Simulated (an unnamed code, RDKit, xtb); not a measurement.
# Isomers of C3H7FO3Si, a sample narrowed down

A sample of isomers of C3H7FO3Si is drawn. Aim: find which of them has the lowest free energy at 298.15 K, then its properties. The sample is small against all isomers, and the most stable one of this formula need not be in it.

Plan: many cheap relaxations first (GFN2-xTB), then density-functional screening, relaxation at B3LYP/def2-SVP, vibrations (at GFN2-xTB) and a final energy. The numbers are computed, not measured.

### 1 Candidates

Isomers were taken from a list of plausible structures; this is a sample, not all of them. That gives 8 candidates.

```
label                  SMILES     spin
 c144        COC(=O)CO[SiH2]F  singlet
 c213      CCO[Si@H](F)C(=O)O  singlet
 c351        CO[Si@H](F)OCC=O  singlet
 c424        COC(=O)O[SiH2]CF  singlet
 c435    O=CO[C@H](CF)O[SiH3]  singlet
 c533   O[Si@H]1OC[C@H](F)CO1  singlet
 c536      CO/C(=C/F)O[SiH2]O  singlet
 c745  CO[C@H](F)C(=O)O[SiH3]  singlet
```

Candidates are built by distance geometry, with a force field where one applies, in up to four conformers (letters a to d).

### 2 Cheap relaxation of all starts

All 27 starts are relaxed the same way. One of them, c536b (taken from a list of plausible isomers, embedded by distance geometry and MMFF94), in full:

start.xyz reads:

```xyz
15
c536b
C     -0.523312     3.317545     0.626753
C     -0.445577     1.088849     1.570443
C      0.492443     1.438104     2.397397
F      1.009205     0.498443     3.300506
O     -1.003716     1.966844     0.596242
O     -0.920371    -0.234091     1.571280
O     -2.368765    -2.395287     0.931977
Si    -2.078556    -0.791354     0.549137
H     -1.076635     3.857318    -0.184491
H     -0.669587     3.786350     1.551409
H      0.572912     3.271393     0.347412
H      1.015332     2.346819     2.575128
H     -1.662771    -0.697035    -0.843066
H     -3.373947    -0.039863     0.796426
H     -1.840297    -2.732425     1.626966
```

On the command line:

```console
$ xtb start.xyz --gfn 2 --opt
```

The program printed (excerpt; [...] marks lines left out):

```text
* xtb version 6.7.1
[...]
          :  # basis functions                  45          :
[...]
          :  # electrons                        48          :
[...]
          :  Hamiltonian                  GFN2-xTB          :
[...]
          :  net charge                          0          :
          :  unpaired electrons                  0          :
[...]
   *** convergence criteria satisfied after 12 iterations ***
[...]
   *** GEOMETRY OPTIMIZATION CONVERGED AFTER 9 ITERATIONS ***
[...]
   *** convergence criteria satisfied after 3 iterations ***
[...]
         ::                     SUMMARY                     ::
         :::::::::::::::::::::::::::::::::::::::::::::::::::::
         :: total energy             -28.737942469520 Eh    ::
         :: gradient norm              0.000540902430 Eh/a0 ::
         :: HOMO-LUMO gap              4.905173959198 eV    ::
         ::.................................................::
         :: SCC energy               -28.959522415672 Eh    ::
         :: -> isotropic ES            0.081359548046 Eh    ::
         :: -> anisotropic ES         -0.001802124058 Eh    ::
         :: -> anisotropic XC         -0.007606794338 Eh    ::
         :: -> dispersion             -0.009620003642 Eh    ::
         :: repulsion energy           0.221579946151 Eh    ::
         :: add. restraining           0.000000000000 Eh    ::
         :: total charge               0.000000000000 e     ::
         :::::::::::::::::::::::::::::::::::::::::::::::::::::
[...]
        24        2.0000           -0.3806194             -10.3572 (HOMO)
        25                         -0.2003576              -5.4520 (LUMO)
[...]
     #   Z          covCN         q      C6AA      α(0)
     1   6          3.644     0.026    20.485     6.506
     2   6          2.817     0.253    22.754     7.816
     3   6          2.693     0.032    27.255     8.544
     4   9          0.786    -0.227    11.523     4.010
     5   8          1.706    -0.290    18.820     5.857
     6   8          1.626    -0.342    19.775     6.002
     7   8          1.576    -0.469    22.288     6.370
     8  14          3.491     0.579    98.967    19.271
     9   1          0.925     0.081     1.973     2.197
    10   1          0.924     0.051     2.301     2.372
    11   1          0.924     0.051     2.302     2.372
    12   1          0.926     0.055     2.261     2.351
    13   1          0.920    -0.063     4.417     3.287
    14   1          0.920    -0.063     4.417     3.287
[...]
     #   Z sym  total        # sym  WBO       # sym  WBO       # sym  WBO
 ---------------------------------------------------------------------------
     1   6      3.932 --     9      0.978    10      0.977    11      0.977
                             5      0.971
     2   6      3.913 --     3      1.676     6      1.120     5      1.043
     3   6      3.829 --     2      1.676    12      0.961     4      0.953
     4   9      1.064 --     3      0.953
     5   8      2.214 --     2      1.043     1      0.971
     6   8      2.320 --     2      1.120     8      0.953
     7   8      2.186 --     8      1.205    15      0.872
     8  14      4.000 --     7      1.205     6      0.953    14      0.885
                            13      0.885
     9   1      0.993 --     1      0.978
    10   1      0.997 --     1      0.977
    11   1      0.997 --     1      0.977
[...]
molecular dipole:
                 x           y           z       tot (Debye)
 q only:       -0.353       0.792      -0.684
   full:       -0.003       1.084      -0.436       2.970
molecular quadrupole (traceless):
[...]
          | TOTAL ENERGY              -28.737942469520 Eh   |
          | GRADIENT NORM               0.000540902430 Eh/α |
          | HOMO-LUMO GAP               4.905173959198 eV   |
           -------------------------------------------------
[...]
```

### 3 Distinct minima at GFN2-xTB

27 of the 27 relaxations converged; 1 ended on a minimum already found. 26 distinct structures remain, the lowest 22 here:

```
label  start           SMILES after     spin  energy (kcal/mol)
c533a  drawn  O[Si@H]1OC[C@H](F)CO1  singlet                0.0
c533b  drawn  O[Si@H]1OC[C@H](F)CO1  singlet                1.6
c351d  drawn       CO[Si@H](F)OCC=O  singlet               12.4
c351c  drawn       CO[Si@H](F)OCC=O  singlet               15.5
c351a  drawn       CO[Si@H](F)OCC=O  singlet               16.0
c351b  drawn       CO[Si@H](F)OCC=O  singlet               17.5
c144d  drawn       COC(=O)CO[SiH2]F  singlet               20.7
c144b  drawn       COC(=O)CO[SiH2]F  singlet               20.8
c144a  drawn       COC(=O)CO[SiH2]F  singlet               21.4
c144c  drawn       COC(=O)CO[SiH2]F  singlet               21.8
c213c  drawn     CCO[Si@H](F)C(=O)O  singlet               28.9
c213d  drawn     CCO[Si@H](F)C(=O)O  singlet               29.0
c213b  drawn     CCO[Si@H](F)C(=O)O  singlet               29.6
c213a  drawn     CCO[Si@H](F)C(=O)O  singlet               30.0
c536b  drawn     CO/C(=C/F)O[SiH2]O  singlet               43.9
c536d  drawn     CO/C(=C/F)O[SiH2]O  singlet               44.0
c536c  drawn     CO/C(=C/F)O[SiH2]O  singlet               44.2
c536a  drawn     CO/C(=C/F)O[SiH2]O  singlet               46.2
c424b  drawn       COC(=O)O[SiH2]CF  singlet               51.0
c424d  drawn       COC(=O)O[SiH2]CF  singlet               51.3
c424a  drawn       COC(=O)O[SiH2]CF  singlet               51.9
c435c  drawn   O=CO[C@H](CF)O[SiH3]  singlet               59.3
```

### 4 Single points on the low minima

A choice of the minima (the low ones first, few conformers of a pattern, up to a cap) and the lowest that fell apart get a single point at r2SCAN-D4/def2-SVP on the tight-binding geometry, and one at HF/STO-3G for comparison. The lowest singlets are also tried as triplets at the same geometry (label ending in t). Within 30 kcal/mol but not screened, among others: c351a, c351b, c144a, c144c, c213b. The first, c533a:

input.yaml reads:

```yaml
crystal:
  periodic: [false, false, false]
  atoms:
    - {symbol: C, position_ang: [-0.693325, 0.643357, -1.770424]}
    - {symbol: C, position_ang: [-0.195214, 0.843259, -0.337965]}
    - {symbol: C, position_ang: [0.820803, -0.228596, 0.059171]}
    - {symbol: F, position_ang: [0.396449, 2.082537, -0.237494]}
    - {symbol: O, position_ang: [-1.658983, -3.082351, -1.001161]}
    - {symbol: O, position_ang: [-1.312097, -0.598915, -1.915483]}
    - {symbol: O, position_ang: [0.258805, -1.504006, -0.020834]}
    - {symbol: Si, position_ang: [-0.579662, -1.951101, -1.353995]}
    - {symbol: H, position_ang: [-2.360934, -2.938187, -0.370352]}
    - {symbol: H, position_ang: [0.275626, -2.559779, -2.352586]}
    - {symbol: H, position_ang: [0.157692, 0.730625, -2.457224]}
    - {symbol: H, position_ang: [-1.426218, 1.416957, -2.020656]}
    - {symbol: H, position_ang: [-1.042892, 0.831697, 0.358495]}
    - {symbol: H, position_ang: [1.146815, -0.068460, 1.091734]}
    - {symbol: H, position_ang: [1.693806, -0.152736, -0.601108]}
basis:
  gaussian:
    orbitals: def2-SVP
hamiltonian:
  xc: r2scan
  dispersion: d4
scf:
  lower_state_search: off
```

On the command line:

```console
$ dft run input.yaml --threads 4 --pin off --max-ram 7830MiB --events-out events.jsonl --progress --plain --runs-dir runs
```

The program printed (excerpt; [...] marks lines left out):

```text
Warning: RAYON_NUM_THREADS=4 ignored (pool sized by the plan → 4); use --threads N
Functional definition: r2SCAN
  name "r2SCAN"
[...]
1653 factors; their error is unknown
[...]
mean field -19945.13167596 eV, -732.9700697958 hartree, gradient 7.6e-6 eV, S^2 0.000000; 0 other end points of the search recorded, 0 dependent functions left out
reference -19945.13168677 eV, -732.9700701929 hartree; 36, 36 occupied and 115, 115 virtual orbitals, 1653 factors
Total energy: -19945.22933864 eV, -732.9736588328 hartree
Checks for a lower state left out: stability, starts, cluster_reference, orbital_swaps, neighbouring_geometries, increment
```

Wall time 1.6 s (4 threads of Arm Neoverse V2, shared host); peak memory 0.21 GiB.

Relative energies in kcal/mol, each column from its lowest structure that stays in one piece:

```
 label                 SMILES     spin  GFN2-xTB  HF/STO-3G  r2SCAN-D4/def2-SVP
 c533b  O[Si@H]1OC[C@H](F)CO1  singlet       1.6        1.2                 0.0
 c533a  O[Si@H]1OC[C@H](F)CO1  singlet       0.0        0.0                 0.9
 c351d       CO[Si@H](F)OCC=O  singlet      12.4       30.3                 1.4
 c213d     CCO[Si@H](F)C(=O)O  singlet      29.0       28.1                 3.9
 c213c     CCO[Si@H](F)C(=O)O  singlet      28.9       28.1                 4.1
 c351c       CO[Si@H](F)OCC=O  singlet      15.5       32.3                 5.0
 c144b       COC(=O)CO[SiH2]F  singlet      20.8       36.4                16.5
 c144d       COC(=O)CO[SiH2]F  singlet      20.7       36.7                18.5
c351dt       CO[Si@H](F)OCC=O  triplet         –          –                89.9
c533bt  O[Si@H]1OC[C@H](F)CO1  triplet         –          –               177.9
```

Measured from c533b, GFN2-xTB misplaces c213d by 24 kcal/mol against r2SCAN-D4/def2-SVP, so minima dropped on its energies alone could hide the lowest isomer.

### 5 Relaxing the best candidates

4 candidates are relaxed at B3LYP/def2-SVP (chosen among the lowest in one piece, one conformer a pattern). The first, c533b:

input.yaml reads:

```yaml
crystal:
  periodic: [false, false, false]
  atoms:
    - symbol: C
      position_ang: [-0.052095, 0.483065, 2.311906]
    - symbol: C
      position_ang: [0.000691, -0.074182, 0.892227]
    - symbol: C
      position_ang: [-1.334648, -0.006012, 0.156537]
    - symbol: F
      position_ang: [0.935357, 0.646809, 0.172131]
    - symbol: O
      position_ang: [-2.458246, 3.490699, 1.551045]
    - symbol: O
      position_ang: [-0.651378, 1.738075, 2.407625]
    - symbol: O
      position_ang: [-1.949074, 1.244162, 0.210322]
    - symbol: Si
      position_ang: [-1.311190, 2.462593, 1.097166]
    - symbol: H
      position_ang: [-3.180544, 3.220978, 2.113690]
    - symbol: H
      position_ang: [-0.371695, 3.271146, 0.353443]
    - symbol: H
      position_ang: [0.973806, 0.564124, 2.691861]
    - symbol: H
      position_ang: [-0.607940, -0.220503, 2.943618]
    - symbol: H
      position_ang: [0.364689, -1.108933, 0.910479]
    - symbol: H
      position_ang: [-1.164211, -0.257715, -0.897611]
    - symbol: H
      position_ang: [-2.011988, -0.750530, 0.592573]
basis:
  gaussian:
    orbitals: def2-SVP
magnetization:
  spin_polarized: false
  initial_magnetization: 0
hamiltonian:
  xc: {name: B3LYP}
scf:
  lower_state_search: off
relax:
  f_tol: 0.006
```

On the command line:

```console
$ dft run input.yaml --threads 4 --pin off --max-ram 7830MiB --events-out events.jsonl --progress --plain --runs-dir runs
```

The program printed:

```text
Warning: RAYON_NUM_THREADS=4 ignored (pool sized by the plan → 4); use --threads N
The last accepted step is kept in runs//last_step.txt (removed where the run ends without a failure and the disk answers)
Functional definition: B3LYP
  name "B3LYP"
  parameter a0 = 0.2
  parameter ax = 0.72
  parameter ac = 0.81
  exchange = (1 - a0 - ax)*slater_x + ax*b88_x + a0*exact_x
  correlation = (1 - ac)*vwn_rpa_c + ac*lyp_c
these checks for a lower state are left out or cut short: stability, starts, cluster_reference, orbital_swaps, neighbouring_geometries, increment
1609 factors; integrals over basis functions are off by at most 3.1e-4 eV
mean field evaluation 1: about -19941.7153 eV, gradient 7.7e1 eV
mean field evaluation 2: about -19931.5181 eV, gradient 1.1e2 eV
mean field evaluation 4: about -19952.2962 eV, gradient 3.3e0 eV
mean field evaluation 8: about -19952.3487 eV, gradient 5.8e-2 eV
mean field evaluation 16: about -19952.3487 eV, gradient 6.0e-6 eV
mean field -19952.34872718 eV, -733.2352915362 hartree, gradient 6.0e-6 eV, S^2 0.000000; 0 other end points of the search recorded, 0 dependent functions left out
the calculation of the forces begins
reference -19952.34898130 eV, -733.2353008748 hartree; 36, 36 occupied and 115, 115 virtual orbitals, 1609 factors
relax step   1: F+E_penalty+E_count = -19952.34872718 eV  Δ(F+E_penalty+E_count) = +0.000e0 eV  max|allowed force component| = 1.072e0 eV/Å  Δτ_max = 0.0000 Å  (15 SCF iters, accepted)
these checks for a lower state are left out or cut short: stability, starts, cluster_reference, orbital_swaps, neighbouring_geometries, increment
1609 factors; integrals over basis functions are off by at most 3.2e-4 eV
mean field -19952.46192629 eV, -733.2394515269 hartree, gradient 2.3e-6 eV, S^2 0.000000; 0 other end points of the search recorded, 0 dependent functions left out
the calculation of the forces begins
reference -19952.46218179 eV, -733.2394609161 hartree; 36, 36 occupied and 115, 115 virtual orbitals, 1609 factors
relax step   2: F+E_penalty+E_count = -19952.46192629 eV  Δ(F+E_penalty+E_count) = -1.132e-1 eV  max|allowed force component| = 5.630e-1 eV/Å  Δτ_max = 0.0596 Å  (19 SCF iters, accepted)
these checks for a lower state are left out or cut short: stability, starts, cluster_reference, orbital_swaps, neighbouring_geometries, increment
1609 factors; integrals over basis functions are off by at most 3.3e-4 eV
mean field evaluation 32: about -19952.4960 eV, gradient 2.6e-6 eV
mean field -19952.49600671 eV, -733.2407039592 hartree, gradient 2.6e-6 eV, S^2 0.000000; 0 other end points of the search recorded, 0 dependent functions left out
the calculation of the forces begins
reference -19952.49626445 eV, -733.2407134310 hartree; 36, 36 occupied and 115, 115 virtual orbitals, 1609 factors
relax step   3: F+E_penalty+E_count = -19952.49600671 eV  Δ(F+E_penalty+E_count) = -3.408e-2 eV  max|allowed force component| = 1.015e-1 eV/Å  Δτ_max = 0.0729 Å  (18 SCF iters, accepted)
[... from here on, the SCF cycles and remarks between the steps are left out ...]
relax step   4: F+E_penalty+E_count = -19952.49347675 eV  Δ(F+E_penalty+E_count) = +2.530e-3 eV  max|allowed force component| = 6.183e-1 eV/Å  Δτ_max = 0.0600 Å  (18 SCF iters, rejected (line search))
relax step   5: F+E_penalty+E_count = -19952.50275150 eV  Δ(F+E_penalty+E_count) = -6.745e-3 eV  max|allowed force component| = 5.410e-2 eV/Å  Δτ_max = 0.0289 Å  (19 SCF iters, accepted)
relax step   6: F+E_penalty+E_count = -19952.50809119 eV  Δ(F+E_penalty+E_count) = -5.340e-3 eV  max|allowed force component| = 9.295e-2 eV/Å  Δτ_max = 0.1000 Å  (18 SCF iters, accepted)
relax step   7: F+E_penalty+E_count = -19952.50919797 eV  Δ(F+E_penalty+E_count) = -1.107e-3 eV  max|allowed force component| = 3.241e-2 eV/Å  Δτ_max = 0.0112 Å  (19 SCF iters, accepted)
relax step   8: F+E_penalty+E_count = -19952.50997662 eV  Δ(F+E_penalty+E_count) = -7.787e-4 eV  max|allowed force component| = 2.326e-2 eV/Å  Δτ_max = 0.0262 Å  (19 SCF iters, accepted)
relax step   9: F+E_penalty+E_count = -19952.51025188 eV  Δ(F+E_penalty+E_count) = -2.753e-4 eV  max|allowed force component| = 2.288e-2 eV/Å  Δτ_max = 0.0219 Å  (19 SCF iters, accepted)
relax step  10: F+E_penalty+E_count = -19952.51028930 eV  Δ(F+E_penalty+E_count) = -3.742e-5 eV  max|allowed force component| = 1.359e-2 eV/Å  Δτ_max = 0.0062 Å  (13 SCF iters, accepted)
these checks for a lower state are left out or cut short: stability, starts, cluster_reference, orbital_swaps, neighbouring_geometries, increment
1609 factors; integrals over basis functions are off by at most 3.3e-4 eV
mean field -19952.51032712 eV, -733.2412302244 hartree, gradient 2.2e-6 eV, S^2 0.000000; 0 other end points of the search recorded, 0 dependent functions left out
the calculation of the forces begins
reference -19952.51058645 eV, -733.2412397545 hartree; 36, 36 occupied and 115, 115 virtual orbitals, 1609 factors
relax step  11: F+E_penalty+E_count = -19952.51032712 eV  Δ(F+E_penalty+E_count) = -3.782e-5 eV  max|allowed force component| = 5.484e-3 eV/Å  Δτ_max = 0.0026 Å  (12 SCF iters, accepted)
Total energy: -19952.51058645 eV, -733.2412397545 hartree
Atom 0 at    -0.031978     0.480081     2.302894 Å, force    -0.000250     0.001129    -0.000700 eV/Å
Atom 1 at     0.000197    -0.116536     0.901284 Å, force    -0.000493     0.003016    -0.000467 eV/Å
Atom 2 at    -1.322890    -0.005071     0.153944 Å, force     0.000200     0.001271     0.000203 eV/Å
Atom 3 at     0.968241     0.568139     0.165185 Å, force    -0.000751    -0.001629     0.000867 eV/Å
Atom 4 at    -2.545908     3.470596     1.620988 Å, force    -0.005484    -0.000811     0.003482 eV/Å
Atom 5 at    -0.491181     1.815011     2.327717 Å, force    -0.000684     0.000465    -0.000633 eV/Å
Atom 6 at    -1.825094     1.313708     0.107665 Å, force     0.000219     0.000777     0.000656 eV/Å
Atom 7 at    -1.286228     2.565519     1.068587 Å, force     0.003961    -0.002387    -0.001889 eV/Å
Atom 8 at    -3.232075     3.026159     2.133315 Å, force     0.002584     0.001956    -0.001957 eV/Å
Atom 9 at    -0.432933     3.516888     0.341157 Å, force    -0.000716    -0.002497     0.000954 eV/Å
Atom 10 at     0.988196     0.445176     2.722400 Å, force     0.000722    -0.000603     0.000360 eV/Å
Atom 11 at    -0.675273    -0.155082     2.942114 Å, force    -0.000282     0.000237    -0.000055 eV/Å
Atom 12 at     0.302133    -1.178010     0.959543 Å, force     0.000877    -0.000466    -0.000453 eV/Å
Atom 13 at    -1.174450    -0.367441    -0.877860 Å, force     0.000163    -0.000789    -0.000540 eV/Å
Atom 14 at    -2.059225    -0.675361     0.638079 Å, force    -0.000065     0.000331     0.000172 eV/Å
Dipole moment:    -0.190606    -0.699529     0.272330 e Å
Checks for a lower state left out: stability, starts, cluster_reference, orbital_swaps, neighbouring_geometries, increment
```

Run time: 23 s. Hardware: 4 threads of Arm Neoverse V2, shared host; peak memory 0.42 GiB.

Energy change by step (eV): 0.0000, -0.1132, -0.1473, -0.1447, -0.1540, -0.1594, -0.1605, -0.1613, -0.1615, -0.1616, -0.1616.

After the run. Bond lengths: C1–C2 1.524 Å, C2–C3 1.524 Å, C2–F4 1.396 Å, C1–O6 1.412 Å, C3–O7 1.412 Å, O5–Si8 1.647 Å, O6–Si8 1.668 Å, O7–Si8 1.668 Å, O5–H9 0.965 Å, Si8–H10 1.470 Å, C1–H11 1.104 Å, C1–H12 1.107 Å, C2–H13 1.105 Å, C3–H14 1.104 Å, C3–H15 1.107 Å. Some angles: C1–C2–C3 113.8°, C1–C2–F4 107.9°, C3–C2–F4 107.9°, C2–C1–O6 113.2°, C2–C3–O7 113.2°, C1–O6–Si8 124.6°, C3–O7–Si8 124.6°, O5–Si8–O6 111.0°, O5–Si8–O7 111.0°, O6–Si8–O7 104.6°.

(Part 1 of 2 ends here.)
